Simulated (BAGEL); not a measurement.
# A workflow on C3H9BO3 (trimethyl borate)

Wanted: a single-point energy (HF/cc-pVDZ), then a single-point energy (NEVPT2(2,2)/cc-pVDZ) of C3H9BO3 (trimethyl borate). 

The calculation is run with BAGEL 1.2.2.

## Step 1: The system as given

C3H9BO3: 16 atoms, total charge 0, spin state singlet. As SMILES, `COB(OC)OC`. The C1–O2 distance was set to 2.682 Å, away from the relaxed value. At this shape a bond of the SMILES string is far longer than usual.

Bond lengths: O2–B3 1.363 Å, B3–O4 1.363 Å, O4–C5 1.412 Å, B3–O6 1.363 Å, O6–C7 1.412 Å, C1–H8 1.093 Å, C1–H9 1.093 Å, C1–H10 1.090 Å, C5–H11 1.093 Å, C5–H12 1.093 Å, C5–H13 1.090 Å, C7–H14 1.093 Å, C7–H15 1.093 Å, C7–H16 1.090 Å. Some angles: O2–B3–O4 120.0°, O2–B3–O6 120.0°, O4–B3–O6 120.0°, B3–O4–C5 120.2°, B3–O6–C7 120.2°, O4–C5–H11 111.3°, O4–C5–H12 111.3°, O4–C5–H13 107.6°, O6–C7–H14 111.3°, O6–C7–H15 111.3°.

## Step 2: A single-point energy at HF/cc-pVDZ (density fitting with svp-jkfit) (run 1)

File hf.json:

```json
{ "bagel": [

{
  "title": "molecule",
  "basis": "cc-pvdz.json",
  "df_basis": "svp-jkfit",
  "angstrom": "false",
  "geometry": [
    { "atom": "C", "xyz": [     2.07895007,    -2.63307446,    -5.84709609 ] },
    { "atom": "O", "xyz": [    -0.33228944,     0.34553642,    -2.52975747 ] },
    { "atom": "B", "xyz": [     0.00026456,     0.00018897,     0.00000000 ] },
    { "atom": "O", "xyz": [     1.56053583,    -1.86289201,     0.85092478 ] },
    { "atom": "C", "xyz": [     1.91043752,    -2.22713672,     3.47036864 ] },
    { "atom": "O", "xyz": [    -1.22845426,     1.51714772,     1.67890828 ] },
    { "atom": "C", "xyz": [    -2.84725035,     3.44926040,     0.80534458 ] },
    { "atom": "H", "xyz": [     4.12871710,    -2.47870274,    -5.64094587 ] },
    { "atom": "H", "xyz": [     1.54833387,    -4.61418774,    -5.59889946 ] },
    { "atom": "H", "xyz": [     1.54111512,    -2.02057643,    -7.73943004 ] },
    { "atom": "H", "xyz": [     2.70725944,    -0.54216243,     4.36137451 ] },
    { "atom": "H", "xyz": [     0.12606363,    -2.67653249,     4.40948694 ] },
    { "atom": "H", "xyz": [     3.21714534,    -3.80190220,     3.71096857 ] },
    { "atom": "H", "xyz": [    -1.82528646,     4.81163956,    -0.36399905 ] },
    { "atom": "H", "xyz": [    -4.40446027,     2.67500182,    -0.30978280 ] },
    { "atom": "H", "xyz": [    -3.61238156,     4.41466479,     2.45698411 ] }
  ]
},

{
  "title": "hf"
},

{
  "title": "print",
  "file": "orbitals.molden",
  "orbitals": "true"
}

]}
```

The basis set cc-pVDZ is read from a file made from the Basis Set Exchange's data (not shown).

The run is started by

```sh
$ BAGEL_NUM_THREADS=1 BAGEL hf.json > hf.out
```

The program printed:

```text
* using 1 threads per process

  ===============================================================
  ===============================================================

  *** Geometry ***

  { "atom" : "C", "xyz" : [      2.078950,     -2.633074,     -5.847096 ] },
  { "atom" : "O", "xyz" : [     -0.332289,      0.345536,     -2.529757 ] },
  { "atom" : "B", "xyz" : [      0.000265,      0.000189,      0.000000 ] },
  { "atom" : "O", "xyz" : [      1.560536,     -1.862892,      0.850925 ] },
  { "atom" : "C", "xyz" : [      1.910438,     -2.227137,      3.470369 ] },
  { "atom" : "O", "xyz" : [     -1.228454,      1.517148,      1.678908 ] },
  { "atom" : "C", "xyz" : [     -2.847250,      3.449260,      0.805345 ] },
  { "atom" : "H", "xyz" : [      4.128717,     -2.478703,     -5.640946 ] },
  { "atom" : "H", "xyz" : [      1.548334,     -4.614188,     -5.598899 ] },
  { "atom" : "H", "xyz" : [      1.541115,     -2.020576,     -7.739430 ] },
  { "atom" : "H", "xyz" : [      2.707259,     -0.542162,      4.361375 ] },
  { "atom" : "H", "xyz" : [      0.126064,     -2.676532,      4.409487 ] },
  { "atom" : "H", "xyz" : [      3.217145,     -3.801902,      3.710969 ] },
  { "atom" : "H", "xyz" : [     -1.825286,      4.811640,     -0.363999 ] },
  { "atom" : "H", "xyz" : [     -4.404460,      2.675002,     -0.309783 ] },
  { "atom" : "H", "xyz" : [     -3.612382,      4.414665,      2.456984 ] },

  Number of auxiliary basis functions:      693

  Since a DF basis is specified, we compute 2- and 3-index integrals:
    o Being stored without compression. Storage requirement is 0.113 GB

  Number of basis functions:      143
  Number of electrons      :       56

    * METHOD: MOLECULE                             0.71

  *** RHF ***

  === Nuclear Repulsion ===
   295.7469348176

      * DIIS with orbital gradients will be used.

  === RHF iteration (cc-pvdz.json) ===
      0       -367.58756103          0.01309065           0.27
      1       -367.48591165          0.01783394           0.26
      2       -368.03957862          0.00342890           0.26
      3       -368.05777593          0.00106722           0.26
      4       -368.06031813          0.00029054           0.26
      5       -368.06051483          0.00009428           0.26
      6       -368.06055045          0.00004300           0.26
      7       -368.06056235          0.00001657           0.26
      8       -368.06056404          0.00000669           0.26
      9       -368.06056420          0.00000404           0.26
     10       -368.06056426          0.00000133           0.26
     11       -368.06056426          0.00000054           0.26
     12       -368.06056426          0.00000019           0.26
     13       -368.06056426          0.00000009           0.25
     14       -368.06056426          0.00000005           0.26
     15       -368.06056426          0.00000003           0.27
     16       -368.06056426          0.00000002           0.27
     17       -368.06056426          0.00000001           0.27
    * SCF iteration converged.

    * Permanent dipole moment:
           (   -0.891994,     1.110070,     1.630386) a.u.

    * METHOD: HF                                   5.23

    * METHOD: PRINT                                0.03

  ===============================================================
```

Wall time 6.3 s (1 thread of Intel Xeon Platinum 8488C (Sapphire Rapids), shared host); peak memory 0.33 GiB.

## Step 3: A single-point energy at NEVPT2(2,2)/cc-pVDZ (density fitting with svp-jkfit) (run 2)

File input.json:

```json
{ "bagel": [

{
  "title": "molecule",
  "basis": "cc-pvdz.json",
  "df_basis": "svp-jkfit",
  "geometry": [
    { "atom": "C", "xyz": [  2.07895007, -2.63307446, -5.84709609 ] },
    { "atom": "O", "xyz": [ -0.33228944,  0.34553642, -2.52975747 ] },
    { "atom": "B", "xyz": [  0.00026456,  0.00018897,  0.00000000 ] },
    { "atom": "O", "xyz": [  1.56053583, -1.86289201,  0.85092478 ] },
    { "atom": "C", "xyz": [  1.91043752, -2.22713672,  3.47036864 ] },
    { "atom": "O", "xyz": [ -1.22845426,  1.51714772,  1.67890828 ] },
    { "atom": "C", "xyz": [ -2.84725035,  3.44926040,  0.80534458 ] },
    { "atom": "H", "xyz": [  4.12871710, -2.47870274, -5.64094587 ] },
    { "atom": "H", "xyz": [  1.54833387, -4.61418774, -5.59889946 ] },
    { "atom": "H", "xyz": [  1.54111512, -2.02057643, -7.73943004 ] },
    { "atom": "H", "xyz": [  2.70725944, -0.54216243,  4.36137451 ] },
    { "atom": "H", "xyz": [  0.12606363, -2.67653249,  4.40948694 ] },
    { "atom": "H", "xyz": [  3.21714534, -3.80190220,  3.71096857 ] },
    { "atom": "H", "xyz": [ -1.82528646,  4.81163956, -0.36399905 ] },
    { "atom": "H", "xyz": [ -4.40446027,  2.67500182, -0.30978280 ] },
    { "atom": "H", "xyz": [ -3.61238156,  4.41466479,  2.45698411 ] }
  ]
},
{ "title": "hf" },
{ "title": "casscf", "nstate": 1, "nact": 2, "nclosed": 27, "nspin": 0, "active": [28, 29], "maxiter": 200, "natocc": "true" },
{
  "title": "nevpt2",
  "nstate": 1,
  "nact": 2,
  "nclosed": 27,
  "nspin": 0,
  "active": [28, 29],
  "maxiter": 200,
  "natocc": "true",
  "ncore": 7
},
{ "title": "print", "file": "orbitals.molden", "orbitals": "true" }

]}
```

The basis set cc-pVDZ is read from a file made from the Basis Set Exchange's data (not shown).

The run is started by

```sh
$ BAGEL_NUM_THREADS=1 BAGEL input.json > input.out
```

The program printed:

```text
* using 1 threads per process

  ===============================================================
  ===============================================================

  *** Geometry ***

  { "atom" : "C", "xyz" : [      2.078950,     -2.633074,     -5.847096 ] },
  { "atom" : "O", "xyz" : [     -0.332289,      0.345536,     -2.529757 ] },
  { "atom" : "B", "xyz" : [      0.000265,      0.000189,      0.000000 ] },
  { "atom" : "O", "xyz" : [      1.560536,     -1.862892,      0.850925 ] },
  { "atom" : "C", "xyz" : [      1.910438,     -2.227137,      3.470369 ] },
  { "atom" : "O", "xyz" : [     -1.228454,      1.517148,      1.678908 ] },
  { "atom" : "C", "xyz" : [     -2.847250,      3.449260,      0.805345 ] },
  { "atom" : "H", "xyz" : [      4.128717,     -2.478703,     -5.640946 ] },
  { "atom" : "H", "xyz" : [      1.548334,     -4.614188,     -5.598899 ] },
  { "atom" : "H", "xyz" : [      1.541115,     -2.020576,     -7.739430 ] },
  { "atom" : "H", "xyz" : [      2.707259,     -0.542162,      4.361375 ] },
  { "atom" : "H", "xyz" : [      0.126064,     -2.676532,      4.409487 ] },
  { "atom" : "H", "xyz" : [      3.217145,     -3.801902,      3.710969 ] },
  { "atom" : "H", "xyz" : [     -1.825286,      4.811640,     -0.363999 ] },
  { "atom" : "H", "xyz" : [     -4.404460,      2.675002,     -0.309783 ] },
  { "atom" : "H", "xyz" : [     -3.612382,      4.414665,      2.456984 ] },

  Number of auxiliary basis functions:      693

  Since a DF basis is specified, we compute 2- and 3-index integrals:
    o Being stored without compression. Storage requirement is 0.113 GB

  Number of basis functions:      143
  Number of electrons      :       56

    * METHOD: MOLECULE                             0.70

  *** RHF ***

  === Nuclear Repulsion ===
   295.7469348176

      * DIIS with orbital gradients will be used.

  === RHF iteration (cc-pvdz.json) ===
      0       -367.58756103          0.01309065           0.27
      1       -367.48591165          0.01783394           0.26
      2       -368.03957862          0.00342890           0.26
      3       -368.05777593          0.00106722           0.26
      4       -368.06031813          0.00029054           0.26
      5       -368.06051483          0.00009428           0.26
      6       -368.06055045          0.00004300           0.26
      7       -368.06056235          0.00001657           0.27
      8       -368.06056404          0.00000669           0.26
      9       -368.06056420          0.00000404           0.26
     10       -368.06056426          0.00000133           0.26
     11       -368.06056426          0.00000054           0.26
     12       -368.06056426          0.00000019           0.26
     13       -368.06056426          0.00000009           0.27
     14       -368.06056426          0.00000005           0.26
     15       -368.06056426          0.00000003           0.26
     16       -368.06056426          0.00000002           0.26
     17       -368.06056426          0.00000001           0.36
    * SCF iteration converged.

    * Permanent dipole moment:
           (   -0.891994,     1.110070,     1.630386) a.u.

    * METHOD: HF                                   5.35

  ---------------------------
      CASSCF calculation
  ---------------------------

    ==== Active orbitals : =====
         Orbital 28
         Orbital 29
    ============================

    * nstate   :      1
    * nclosed  :     27
    * nact     :      2
    * nvirt    :    114
  === CASSCF iteration (cc-pvdz.json) ===

    * Using the second-order algorithm

      0  0      -368.11618773     9.02e-03      0.06

      1  0      -368.16269136     2.15e-03      1.82

      2  0      -368.16673560     7.84e-04      1.76

      3  0      -368.16721434     2.81e-04      1.89

      4  0      -368.16727199     9.48e-05      1.94

      5  0      -368.16727854     3.16e-05      1.88

      6  0      -368.16727927     1.05e-05      1.94

      7  0      -368.16727936     3.50e-06      1.92

      8  0      -368.16727936     1.16e-06      1.96

      9  0      -368.16727937     3.86e-07      1.89

     10  0      -368.16727937     1.28e-07      1.83

     11  0      -368.16727937     4.26e-08      1.70

     12  0      -368.16727937     1.42e-08      1.56

     13  0      -368.16727937     4.71e-09      1.51

    * Second-order optimization converged. *

     guess   0:   closed 1.                   open ..

  === FCI iteration ===

      0  0      -368.02214763     1.18e-01      0.00
      1  0      -368.13773743     5.02e-02      0.00
      2  0 *    -368.16727937     1.29e-16      0.00

     * ci vector, state   0, <S^2> = 0.0000
       2.     0.8426256676
       .2    -0.5384997533

    * METHOD: CASSCF                              24.29

    * freezing 7 orbitals

  === DF-NEVPT2 calculation ===

    * 3-index integral transformation done
    * assembly done

      NEVPT2 correlation energy:   -1.0027153317      1.11

          (+0)     -0.9001187106
          (+0)'    -0.0195334218
          (+1)     -0.0179978526
          (+1)'    -0.0000000000
          (+2)     -0.0002887785
          (-1)     -0.0642189871
          (-1)'     0.0000000000
          (-2)     -0.0005575811

      NEVPT2 total energy:       -369.1699946969

    * METHOD: NEVPT2                               1.66

    * METHOD: PRINT                                0.03

  ===============================================================
```

It took 32 s on 1 thread of Intel Xeon Platinum 8488C (Sapphire Rapids), shared host; peak memory 0.33 GiB.

## Step 4: Outcome

| quantity | value |
| --- | --- |
| run 1, HF/cc-pVDZ: total energy | -368.06056 Eh |
| run 1, HF/cc-pVDZ: dipole moment | 5.50 D |
| run 1, HF/cc-pVDZ: HOMO energy | -9.55 eV |
| run 1, HF/cc-pVDZ: LUMO energy | -0.78 eV |
| run 1, HF/cc-pVDZ: HOMO–LUMO gap | 8.77 eV |
| run 2, NEVPT2(2,2)/cc-pVDZ: total energy | -369.16999 Eh |
